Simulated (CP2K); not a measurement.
# Si2NH6F (SMILES F[SiH2]N[SiH3]): revPBE-D3(BJ)/TZV2P-MOLOPT-PBE-GTH (core potential)

Aim: the energy change on altering one bond length of Si2NH6F at revPBE-D3(BJ)/TZV2P-MOLOPT-PBE-GTH (core potential), from 2 runs. 

The results are computed with CP2K 2026.2.

## (1) The system as given

Si2NH6F: 10 atoms, total charge 0, spin state singlet. SMILES: `F[SiH2]N[SiH3]`. The coordinates come from a PBE0-D4/def2-TZVP relaxation. This is one conformer, not always the lowest.

Bond lengths: F1–Si2 1.602 Å, Si2–N3 1.706 Å, N3–Si4 1.733 Å, Si2–H5 1.480 Å, Si2–H6 1.478 Å, N3–H7 1.011 Å, Si4–H8 1.487 Å, Si4–H9 1.487 Å, Si4–H10 1.483 Å. Some angles: F1–Si2–N3 112.6°, Si2–N3–Si4 128.2°, F1–Si2–H5 106.0°, F1–Si2–H6 106.5°, N3–Si2–H5 109.3°, N3–Si2–H6 108.9°, Si2–N3–H7 115.6°, Si4–N3–H7 115.9°, N3–Si4–H8 110.9°, N3–Si4–H9 112.0°.

## (2) A single-point energy at revPBE-D3(BJ)/TZV2P-MOLOPT-PBE-GTH (core potential)

File gas.inp:

```
&GLOBAL
 PROJECT gas
 RUN_TYPE ENERGY
 PRINT_LEVEL MEDIUM
&END

&FORCE_EVAL
 METHOD QS
 &DFT
  BASIS_SET_FILE_NAME BASIS_MOLOPT_UZH
  POTENTIAL_FILE_NAME POTENTIAL_UZH
  &QS
   METHOD GPW
   EPS_DEFAULT 1.0E-10
  &END
  &MGRID
   CUTOFF 400
   REL_CUTOFF 50
   NGRIDS 4
  &END
  ! no periodic images
  &POISSON
   PERIODIC NONE
   POISSON_SOLVER MULTIPOLE
  &END
  &SCF
   SCF_GUESS ATOMIC
   EPS_SCF 1.0E-06
   MAX_SCF 80
   ADDED_MOS 3
   &DIAGONALIZATION
    ALGORITHM STANDARD
   &END
   &MIXING
    METHOD BROYDEN_MIXING
    ALPHA 0.3
    NBUFFER 4
   &END
  &END
  ! functional
  &XC
   &XC_FUNCTIONAL
    &PBE
     PARAMETRIZATION REVPBE
    &END
   &END
   &VDW_POTENTIAL
    POTENTIAL_TYPE PAIR_POTENTIAL
    &PAIR_POTENTIAL
     TYPE DFTD3(BJ)
     PARAMETER_FILE_NAME dftd3.dat
     REFERENCE_FUNCTIONAL revPBE
     R_CUTOFF 15
    &END
   &END
  &END
  &PRINT
   &MOMENTS
    PERIODIC F
    REFERENCE COM
    MAX_MOMENT 1
   &END
   &MO ON
    ENERGIES T
    OCCUPATION_NUMBERS T
    NDIGITS 6
    &EACH
     QS_SCF 0
    &END
    ADD_LAST NUMERIC
   &END
   &HIRSHFELD OFF
   &END
  &END
 &END
 ! structure
 &SUBSYS
  ! vacuum box
  &CELL
   ABC 10 11.8 10.6
   PERIODIC NONE
  &END
  &COORD
   SCALED T
   F    0.35235000   0.59708475   0.33168396
   Si   0.47100000   0.62314407   0.42892925
   N    0.55998000   0.50478814   0.46760849
   Si   0.52798000   0.40806780   0.58691038
   H    0.56022000   0.70495763   0.36470283
   H    0.40749000   0.66870339   0.54419340
   H    0.63493000   0.48433051   0.40778774
   H    0.64765000   0.39230508   0.66831604
   H    0.48987000   0.29504237   0.53627830
   H    0.41606000   0.45491525   0.66253302
  &END
  &KIND F
   BASIS_SET TZV2P-MOLOPT-PBE-GTH-q7
   POTENTIAL GTH-PBE-q7
  &END
  &KIND Si
   BASIS_SET TZV2P-MOLOPT-PBE-GTH-q4
   POTENTIAL GTH-PBE-q4
  &END
  &KIND N
   BASIS_SET TZV2P-MOLOPT-PBE-GTH-q5
   POTENTIAL GTH-PBE-q5
  &END
  &KIND H
   BASIS_SET TZV2P-MOLOPT-PBE-GTH-q1
   POTENTIAL GTH-PBE-q1
  &END
 &END
&END
```

Launch:

```sh
$ OMP_NUM_THREADS=1 cp2k.psmp -i gas.inp > gas.out 2>&1
```

The program printed:

```text
CP2K| version string:                                       CP2K version 2026.2
[...]
 GLOBAL| Method name                                                        CP2K
[...]
 GLOBAL| Run type                                                         ENERGY
[...]
 DFT| Spin restricted Kohn-Sham (RKS) calculation                            RKS
 DFT| Multiplicity                                                             1
[...]
 DFT| Charge                                                                   0
[...]
 FUNCTIONAL| PBE:
[...]
 QS| Method:                                                                 GPW
[...]
 QS| Density cutoff [a.u.]:                                                200.0
[...]
 QS| Relative density cutoff [a.u.]:                                        25.0
[...]
                             - Atoms:                                         10
[...]
                             - Spherical basis functions:                    200
[...]
 Number of electrons:                                                         26
[...]
     1 NoMix/Diag. 0.30E+00    4.2     0.74381734       -45.2523493082 -4.53E+01
[...]
    28 Broy./Diag. 0.30E+00    3.4     0.00000062       -45.7730541881 -2.12E-06
  *** SCF run converged in    28 steps ***
[...]
  Overlap energy of the core charge distribution:               0.00000016244577
  Self energy of the core charge distribution:               -118.15540407246354
  Core Hamiltonian energy:                                     33.09705539881379
  Hartree energy:                                              51.22112391038961
  Exchange-correlation energy:                                -11.91743164033044
  Dispersion energy:                                           -0.01839794698759
  Total energy:                                               -45.77305418813239
[...]
                     Mulliken Population Analysis
 #  Atom  Element  Kind  Atomic population                           Net charge
       1     F        1          7.364190                             -0.364190
       2     Si       2          3.288093                              0.711907
       3     N        3          5.448438                             -0.448438
       4     Si       2          3.521093                              0.478907
       5     H        4          1.094322                             -0.094322
       6     H        4          1.091882                             -0.091882
       7     H        4          0.922346                              0.077654
       8     H        4          1.090098                             -0.090098
       9     H        4          1.089610                             -0.089610
      10     H        4          1.089928                             -0.089928
 # Total charge                             26.000000                  0.000000
[...]
  Dipole moment [Debye]
    X=  0.1603516E+01 Y= -0.3265836E+00 Z=  0.3488195E+00  Total=      1.6731992
 ENERGY| Total FORCE_EVAL ( QS ) energy [hartree]            -45.773054188132392
[...]
```

Run time: 1.8 min. Hardware: 1 thread of Intel Xeon Platinum 8259CL at 2.50GHz (Skylake/Cascade Lake), shared host; peak memory 1.4 GiB.

## (3) The distorted shape at the same level

File molecule.inp:

```
&force_eval
    method QUICKSTEP
    &dft
        basis_set_file_name BASIS_MOLOPT_UZH
        potential_file_name POTENTIAL_UZH
        charge 0
        multiplicity 1
        &qs
            method GPW
            eps_default 1.0E-10
        &end qs
        &mgrid
            cutoff 400
            rel_cutoff 50
            ngrids 4
        &end mgrid
        &poisson
            periodic NONE
            poisson_solver MULTIPOLE
        &end poisson
        &scf
            scf_guess ATOMIC
            eps_scf 1.0E-06
            max_scf 50
            &ot ON
                minimizer DIIS
                preconditioner FULL_ALL
            &end ot
            &outer_scf
                eps_scf 1.0E-06
                max_scf 5
            &end outer_scf
        &end scf
        &xc
            &xc_functional
                &pbe
                    parametrization REVPBE
                &end pbe
            &end xc_functional
            &vdw_potential
                potential_type PAIR_POTENTIAL
                &pair_potential
                    type DFTD3(BJ)
                    parameter_file_name dftd3.dat
                    reference_functional revPBE
                    r_cutoff 15
                &end pair_potential
            &end vdw_potential
        &end xc
        &print
            &moments
                periodic F
                reference COM
                max_moment 1
            &end moments
            &mo_cubes
                nlumo 1
                nhomo -1
                write_cube F
            &end mo_cubes
            &hirshfeld OFF
            &end hirshfeld
        &end print
    &end dft
    &subsys
        &cell
            abc [angstrom] 10.7 11.8 11.5
            periodic NONE
        &end cell
        &coord
            UNIT bohr
            F     -0.4128163     0.6253784    -5.1752512
            Si     1.8293437     1.2064692    -3.2273215
            N      3.5108220    -1.4327223    -2.4525338
            Si     2.9061097    -3.5894667    -0.0627862
            H      3.5153574     3.0308108    -4.5138471
            H      0.6291786     2.2223860    -0.9184541
            H      4.9271717    -1.8889022    -3.6508091
            H      5.1675449    -3.9409558     1.5678585
            H      2.1859350    -6.1097945    -1.0770022
            H     -1.7468628    -1.2912499     3.2697931
        &end coord
        &topology
            &center_coordinates
            &end center_coordinates
        &end topology
        &kind F
            basis_set TZV2P-MOLOPT-PBE-GTH-q7
            potential GTH-PBE-q7
        &end kind
        &kind Si
            basis_set TZV2P-MOLOPT-PBE-GTH-q4
            potential GTH-PBE-q4
        &end kind
        &kind N
            basis_set TZV2P-MOLOPT-PBE-GTH-q5
            potential GTH-PBE-q5
        &end kind
        &kind H
            basis_set TZV2P-MOLOPT-PBE-GTH-q1
            potential GTH-PBE-q1
        &end kind
    &end subsys
&end force_eval

&global
    project_name molecule
    run_type ENERGY
    print_level MEDIUM
&end global
```

Launch:

```sh
$ OMP_NUM_THREADS=1 cp2k.psmp -i molecule.inp > molecule.out 2>&1
```

The program printed:

```text
CP2K| version string:                                       CP2K version 2026.2
[...]
 GLOBAL| Method name                                                        CP2K
[...]
 GLOBAL| Run type                                                         ENERGY
[...]
 GENERATE| WARNING:: No connections detected for Hydrogen - Atom Nr:        10 !
 GENERATE|  Preliminary Number of Bonds generated:                             0
 GENERATE|  Achieved consistency in connectivity generation.
[...]
 DFT| Spin restricted Kohn-Sham (RKS) calculation                            RKS
 DFT| Multiplicity                                                             1
[...]
 DFT| Charge                                                                   0
[...]
 FUNCTIONAL| PBE:
[...]
 QS| Method:                                                                 GPW
[...]
 QS| Density cutoff [a.u.]:                                                200.0
[...]
 QS| Relative density cutoff [a.u.]:                                        25.0
[...]
                             - Atoms:                                         10
[...]
                             - Spherical basis functions:                    200
[...]
 Number of electrons:                                                         26
[...]
     1 OT DIIS     0.15E+00    4.1     0.17982250       -42.3616665646 -4.24E+01
[...]
     7 OT DIIS     0.15E+00    3.5     0.00000056       -45.6191081503 -1.05E-09
  *** SCF run converged in     7 steps ***
[...]
  Overlap energy of the core charge distribution:               0.00000015284267
  Self energy of the core charge distribution:               -118.15540407246354
  Core Hamiltonian energy:                                     32.86019360781255
  Hartree energy:                                              51.45233510850203
  Exchange-correlation energy:                                -11.75760067737301
  Dispersion energy:                                           -0.01863226963408
  Total energy:                                               -45.61910815031338
[...]
                     Mulliken Population Analysis
 #  Atom  Element  Kind  Atomic population                           Net charge
       1     F        1          7.362151                             -0.362151
       2     Si       2          3.296036                              0.703964
       3     N        3          5.432930                             -0.432930
       4     Si       2          3.591242                              0.408758
       5     H        4          1.094088                             -0.094088
       6     H        4          1.078644                             -0.078644
       7     H        4          0.911732                              0.088268
       8     H        4          1.060988                             -0.060988
       9     H        4          1.058699                             -0.058699
      10     H        4          1.113489                             -0.113489
 # Total charge                             26.000000                 -0.000000
[...]
  Dipole moment [Debye]
    X=  0.3173670E+01 Y= -0.9267956E+00 Z= -0.9226587E+00  Total=      3.4325547
[...]
 WARNING : did not converge in ot_eigensolver
 number of iterations          299  exceeded maximum
 current gradient / target gradient   3.3249976764732735E-005  /    1.0000000000000001E-005
[...]
 HOMO - LUMO gap [eV] :    1.420119
 ENERGY| Total FORCE_EVAL ( QS ) energy [hartree]            -45.619108150313380
[...]
```

Run time: 3.9 min. Hardware: 1 thread of Intel Xeon Platinum 8259CL at 2.50GHz (Skylake/Cascade Lake), shared host; peak memory 1.1 GiB.

## (4) Results

At revPBE-D3(BJ)/TZV2P-MOLOPT-PBE-GTH (core potential):

```
                                                           quantity          value
                                          first shape: total energy   -45.77305 Eh
                                         first shape: dipole moment         1.67 D
                                           first shape: HOMO energy       -6.73 eV
                                           first shape: LUMO energy       -0.78 eV
                                         first shape: HOMO–LUMO gap        5.95 eV
                                     first shape: dispersion energy  -48.30 kJ/mol
                                      distorted shape: total energy   -45.61911 Eh
                                     distorted shape: dipole moment         3.43 D
                                       distorted shape: HOMO energy       -5.81 eV
                                       distorted shape: LUMO energy       -4.39 eV
                                     distorted shape: HOMO–LUMO gap        1.42 eV
                                 distorted shape: dispersion energy  -48.92 kJ/mol
energy change with the Si4–H10 bond stretched from 1.483 to 3.264 Å       4.189 eV
```

One bond (distorted shape) is far stretched, which a spin-restricted single reference describes badly; a broken-symmetry solution may lie lower. With the Si4–H10 bond stretched from 1.483 to 3.264 Å the energy rises by 4.19 eV (97 kcal/mol). The first shape isn't relaxed at this level, so the change isn't measured from a minimum. A restricted reference can't describe the breaking bond well at this length.
